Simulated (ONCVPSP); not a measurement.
# How the radius of the d waves shapes an ONCV potential for Sm, part 2 of 3

One potential is built and tested. Then the radius of the d waves is changed, to learn what it costs or gains.

ONCVPSP 4.0.1; first potential PBEsol, scalar-relativistic. Earlier steps stand in the parts before.

**6. Variant: radius of the d waves (bohr) = 3.12**

Sm.dat reads:

```
# ATOM AND REFERENCE CONFIGURATION
# atsym  z   nc   nv     iexc    psfile
  Sm 62.00   11    3  -116133      upf
#
#   n    l    f
    1    0    2.00
    2    0    2.00
    2    1    6.00
    3    0    2.00
    3    1    6.00
    3    2   10.00
    4    0    2.00
    4    1    6.00
    4    2   10.00
    5    0    2.00
    5    1    6.00
    4    3    6.00
    6    0    1.00
    6    1    1.00
#
# PSEUDOPOTENTIAL AND OPTIMIZATION
# lmax
    3
#
#   l,   rc,      ep,       ncon, nbas, qcut
    0    3.85    0.00    4    7    1.60
    1    4.00    0.00    4    8    2.40
    2    3.12    0.10    4    7    3.30
    3    0.85    0.00    4    9   23.60
#
# LOCAL POTENTIAL
# lloc, lpopt,  rc(5),   dvloc0
    4    5    0.55   -1.00
#
# VANDERBILT-KLEINMAN-BYLANDER PROJECTORs
# l, nproj, debl
    0    2    1.90
    1    2    2.50
    2    3    1.40
    3    1    0.40
#
# MODEL CORE CHARGE
# icmod, fcfact, rcfact
    2    0.75    1.00
#
# LOG DERIVATIVE ANALYSIS
# epsh1, epsh2, depsh
   -2.00    5.00    0.02
#
# OUTPUT GRID
# rlmax, drl
    6.00    0.01
#
# TEST CONFIGURATIONS
# ncnf
    4
# nvcnf
#   n    l    f
    3
    4    3    6.00
    6    0    2.00
    6    1    0.00
#
    3
    4    3    6.00
    6    0    1.00
    6    1    0.00
#
    3
    4    3    6.00
    6    0    0.00
    6    1    0.00
#
    3
    4    3    6.00
    6    0    0.00
    6    1    2.00
#
```

On the command line:

```console
$ oncvpsp.x < Sm.dat > Sm.out
```

The output, Sm.out (without the consistency checks and plot data):

```text
ONCVPSP  (Optimized Norm-Conservinng Vanderbilt PSeudopotential)
scalar-relativistic version 4.0.1

[... all-electron levels as in step 2 ...]

Begin loop to  construct optimized pseudo wave functions
and semi-local pseudopoentials for all angular momenta

   Wellstate for l =  0  n =  9
     eigenvalue =   1.7419
     asymptotic potential =   2.2419
     half-point radius =  6.6703

Calculating optimized projector #   1

 for l=   0

    Fraction of norm inside rc  0.443104
    Optimizing pswf for qcut=   1.60 a_B^-1,  ecut=   1.28 Ha
    Residual kinetic energy error=  1.98D-03 Ha

    Energy error per electron        Cutoff
         Ha          eV             Ha
         0.01000     0.27211        0.68
         0.00100     0.02721        1.88
         0.00010     0.00272        6.66
         0.00001     0.00027        8.59

Calculating optimized projector #   2

 for l=   0

    Fraction of norm inside rc  0.231738
    Optimizing pswf for qcut=   1.60 a_B^-1,  ecut=   1.28 Ha
    Residual kinetic energy error=  3.30D-01 Ha

    Energy error per electron        Cutoff
         Ha          eV             Ha
         0.01000     0.27211        7.81
         0.00100     0.02721       10.78
         0.00010     0.00272       12.45
         0.00001     0.00027       16.14

   Wellstate for l =  1  n = 10
     eigenvalue =   2.4345
     asymptotic potential =   2.9345
     half-point radius =  7.2701

Calculating optimized projector #   1

 for l=   1

    Fraction of norm inside rc  0.194043
    Optimizing pswf for qcut=   2.40 a_B^-1,  ecut=   2.88 Ha
    Residual kinetic energy error=  5.38D-06 Ha

    Energy error per electron        Cutoff
         Ha          eV             Ha
         0.01000     0.27211        0.27
         0.00100     0.02721        0.97
         0.00010     0.00272        1.59
         0.00001     0.00027        2.54

Calculating optimized projector #   2

 for l=   1

    Fraction of norm inside rc  0.189168
    Optimizing pswf for qcut=   2.40 a_B^-1,  ecut=   2.88 Ha
    Residual kinetic energy error=  1.32D-01 Ha

    Energy error per electron        Cutoff
         Ha          eV             Ha
         0.01000     0.27211        8.66
         0.00100     0.02721       15.82
         0.00010     0.00272       18.25
         0.00001     0.00027       24.26

WARNING wellstate: localized bound state found for n= 5 l= 2
WARNING this state with energy -0.09770504
WARNING will be used for the first projector

   Wellstate for l =  2  n =  7
     eigenvalue =   1.3023
     asymptotic potential =   1.8023
     half-point radius =  5.2563

   Wellstate for l =  2  n =  8
     eigenvalue =   2.7023
     asymptotic potential =   3.2023
     half-point radius =  4.9541

Calculating optimized projector #   1

 for l=   2

    Fraction of norm inside rc  0.591365
    Optimizing pswf for qcut=   3.30 a_B^-1,  ecut=   5.44 Ha
    Residual kinetic energy error=  1.08D-03 Ha

    Energy error per electron        Cutoff
         Ha          eV             Ha
         0.01000     0.27211        4.03
         0.00100     0.02721        5.67
         0.00010     0.00272       15.31
         0.00001     0.00027       18.71

Calculating optimized projector #   2

 for l=   2

    Fraction of norm inside rc  0.268292
    Optimizing pswf for qcut=   3.30 a_B^-1,  ecut=   5.44 Ha
    Residual kinetic energy error=  1.36D-02 Ha

    Energy error per electron        Cutoff
         Ha          eV             Ha
         0.01000     0.27211        5.68
         0.00100     0.02721       11.24
         0.00010     0.00272       21.26
         0.00001     0.00027       24.45

Calculating optimized projector #   3

 for l=   2

    Fraction of norm inside rc  0.223683
    Optimizing pswf for qcut=   3.30 a_B^-1,  ecut=   5.44 Ha
    Residual kinetic energy error=  7.50D-02 Ha

    Energy error per electron        Cutoff
         Ha          eV             Ha
         0.01000     0.27211        6.74
         0.00100     0.02721       11.49
         0.00010     0.00272       24.24
         0.00001     0.00027       31.44

Calculating optimized projector #   1

 for l=   3

    Fraction of norm inside rc  0.503690
    Optimizing pswf for qcut=  23.61 a_B^-1,  ecut= 278.80 Ha
    Residual kinetic energy error=  3.58D-05 Ha

    Energy error per electron        Cutoff
         Ha          eV             Ha
         0.01000     0.27211      162.29
         0.00100     0.02721      192.62
         0.00010     0.00272      221.80

Construct Vanderbilt / Kleinmman-Bylander projectors

B matrix Hermiticity error, ll=   0
   1   2    4.6160E-05

  Orthonormal projector coefficients  1.9337E+01  9.1273E-01

B matrix Hermiticity error, ll=   1
   1   2   -2.8795E-05

  Orthonormal projector coefficients  9.0147E+00  5.5323E-01

B matrix Hermiticity error, ll=   2
   1   2   -6.3102E-05
   1   3    9.2046E-05
   2   3    9.8499E-05

  Orthonormal projector coefficients  6.4226E+00 -1.5354E+00 -1.3024E+00

Model core correction analysis
  based on d2Exc/dn_idn_j

d2excae - all-electron derivatives

   -1.790077D-02   -1.762102D-03   -7.190891D-04
   -1.761567D-03   -2.881728D-02   -2.085537D-02
   -7.190094D-04   -2.084669D-02   -2.520428D-02

d2excps - pseudofunction derivatives with no core correction

   -5.904125D-02   -2.666022D-03   -7.090023D-04
   -2.664984D-03   -3.211260D-02   -2.163942D-02
   -7.091966D-04   -2.164230D-02   -2.485560D-02

rms 2nd derivative error    1.376954E-02

amplitude prefactor, scale prefactor
   33.1737    1.0082

d2excps - pseudofunction derivatives with core correction

   -5.218503D-02   -1.650848D-03   -4.722835D-04
   -1.649955D-03   -2.973955D-02   -2.165071D-02
   -4.721794D-04   -2.164431D-02   -2.550130D-02

rms 2nd derivative error    1.143952E-02

Pseudoatom total energy  -20.097150

Diagnostic tests using Vanderbilt-Kleinman-Bylander pseudopotentials
  1 or more projectors used as specified by nproj input data

   l    rcore       rmatch      e in        delta e   norm test  slope test

   0   3.8526909   3.9696670  -0.1580633  -0.0000002   1.0000049   1.0000097
   0   3.8526909   3.9696670   1.7419367   0.0000088   1.0000059   1.0000059

   1   4.0174459   4.1394242  -0.0655500   0.0000001   1.0000043   1.0000029
   1   4.0174459   4.1394242   2.4344500   0.0000014   1.0000647   1.0000647

   2   3.1248908   3.2197692  -0.0977050  -0.0000000   1.0000241   1.0000241
   2   3.1248908   3.2197692   1.3022950   0.0000107   1.0001225   1.0001225
   2   3.1248908   3.2197692   2.7022950   0.0000002   1.0001892   1.0001892

   3   0.8532436   0.8791499  -0.1391544   0.0001985   1.0000649   0.9999020

 Testing for bound ghosts
   n   l    E NL Schr. Eq   E Basis Diag.   E Cutoff

       0                      -43.759194     12.59  WARNING - GHOST(-)
       0                       -8.197299     12.59  WARNING - GHOST(-)
   1   0       -0.158063       -0.157768     12.59

       1                      -25.888405     18.59  WARNING - GHOST(-)
       1                       -1.749562     18.59  WARNING - GHOST(-)
   2   1       -0.065550       -0.063082     18.59

       2                       -7.683051     35.25  WARNING - GHOST(-)
   3   2       -0.097705       -0.096510     35.25

   4   3       -0.138956       -0.093630    532.88

 Testing for highly-localized positive-energy ghosts
       l    <radius>/rc     E Basis Diag.   E Cutoff

       0        0.495512        1.366599     12.59  WARNING - GHOST(+)

       1        0.893682        3.000222     18.59  WARNING - GHOST(+)

Test configuration 0

   n   l     f        eae           eps        diff
   1   0  2.0000-1714.77781988
   2   0  2.0000 -280.26111762
   2   1  6.0000 -250.03216251
   3   0  2.0000  -61.43146811
   3   1  6.0000  -51.98329598
   3   2 10.0000  -39.18847186
   4   0  2.0000  -12.23516905
   4   1  6.0000   -9.13022802
   4   2 10.0000   -4.77589135
   5   0  2.0000   -1.64009785
   5   1  6.0000   -0.90254982
   4   3  6.0000   -0.13915442   -0.13895587    1.99D-04
   6   0  1.0000   -0.15806328   -0.15806343   -1.56D-07
   6   1  1.0000   -0.06554997   -0.06554989    8.72D-08

    Total energies and differences
      AE_ref= -1.04234446D+04  AE_tst= -1.04234446D+04  dif=  0.00D+00
      PS_ref= -2.00971500D+01  PS_tst= -2.00971500D+01  dif=  2.84D-14
      PSP excitation error= -2.84D-14

Test configuration 1

   n   l     f        eae           eps        diff
   1   0  2.0000-1714.73071698
   2   0  2.0000 -280.21450617
   2   1  6.0000 -249.98550770
   3   0  2.0000  -61.38553954
   3   1  6.0000  -51.93735562
   3   2 10.0000  -39.14245776
   4   0  2.0000  -12.18882821
   4   1  6.0000   -9.08376851
   4   2 10.0000   -4.72923595
   5   0  2.0000   -1.59124531
   5   1  6.0000   -0.85427839
   4   3  6.0000   -0.09220479   -0.08957184    2.63D-03
   6   0  2.0000   -0.13233109   -0.13223582    9.53D-05

    Total energies and differences
      AE_ref= -1.04234446D+04  AE_tst= -1.04235353D+04  dif= -9.07D-02
      PS_ref= -2.00971500D+01  PS_tst= -2.01873650D+01  dif= -9.02D-02
      PSP excitation error= -4.97D-04

Test configuration 2

   n   l     f        eae           eps        diff
   1   0  2.0000-1714.95616508
   2   0  2.0000 -280.43888387
   2   1  6.0000 -250.21002372
   3   0  2.0000  -61.60855390
   3   1  6.0000  -52.16039869
   3   2 10.0000  -39.36562733
   4   0  2.0000  -12.41236731
   4   1  6.0000   -9.30750280
   4   2 10.0000   -4.95328144
   5   0  2.0000   -1.81823721
   5   1  6.0000   -1.08067787
   4   3  6.0000   -0.31664111   -0.31314858    3.49D-03
   6   0  1.0000   -0.30927847   -0.30882105    4.57D-04

    Total energies and differences
      AE_ref= -1.04234446D+04  AE_tst= -1.04233158D+04  dif=  1.29D-01
      PS_ref= -2.00971500D+01  PS_tst= -1.99683794D+01  dif=  1.29D-01
      PSP excitation error=  6.87D-05

Test configuration 3

   n   l     f        eae           eps        diff
   1   0  2.0000-1715.22033636
   2   0  2.0000 -280.70129655
   2   1  6.0000 -250.47262991
   3   0  2.0000  -61.86891563
   3   1  6.0000  -52.42080051
   3   2 10.0000  -39.62621867
   4   0  2.0000  -12.67341177
   4   1  6.0000   -9.56881002
   4   2 10.0000   -5.21499389
   5   0  2.0000   -2.08300635
   5   1  6.0000   -1.34324387
   4   3  6.0000   -0.57832354   -0.57747133    8.52D-04

    Total energies and differences
      AE_ref= -1.04234446D+04  AE_tst= -1.04229120D+04  dif=  5.33D-01
      PS_ref= -2.00971500D+01  PS_tst= -1.95642732D+01  dif=  5.33D-01
      PSP excitation error= -2.26D-04

Test configuration 4

   n   l     f        eae           eps        diff
   1   0  2.0000-1714.82141889
   2   0  2.0000 -280.30421832
   2   1  6.0000 -250.07529754
   3   0  2.0000  -61.47390843
   3   1  6.0000  -52.02574662
   3   2 10.0000  -39.23099537
   4   0  2.0000  -12.27802072
   4   1  6.0000   -9.17319368
   4   2 10.0000   -4.81904409
   5   0  2.0000   -1.68524937
   5   1  6.0000   -0.94688971
   4   3  6.0000   -0.18250811   -0.18656049   -4.05D-03
   6   1  2.0000   -0.08253566   -0.08233414    2.02D-04

    Total energies and differences
      AE_ref= -1.04234446D+04  AE_tst= -1.04233500D+04  dif=  9.46D-02
      PS_ref= -2.00971500D+01  PS_tst= -2.00021582D+01  dif=  9.50D-02
      PSP excitation error= -3.74D-04
```

It took 22 s on 1 thread, shared host.

The projector energies used in the d channel were -0.098, 1.302, 2.702 Ha; the program set a typed value aside.

4 tests are set aside: for configurations with 4f electrons this program's all-electron energy can differ from that of ld1.x by tens of meV, so the printed difference can't be read as the potential's error alone.

Against the first potential, the loose cutoff stays at 193 Ha and a bound ghost remains (s, p, d).

[end of part 2 of 3]
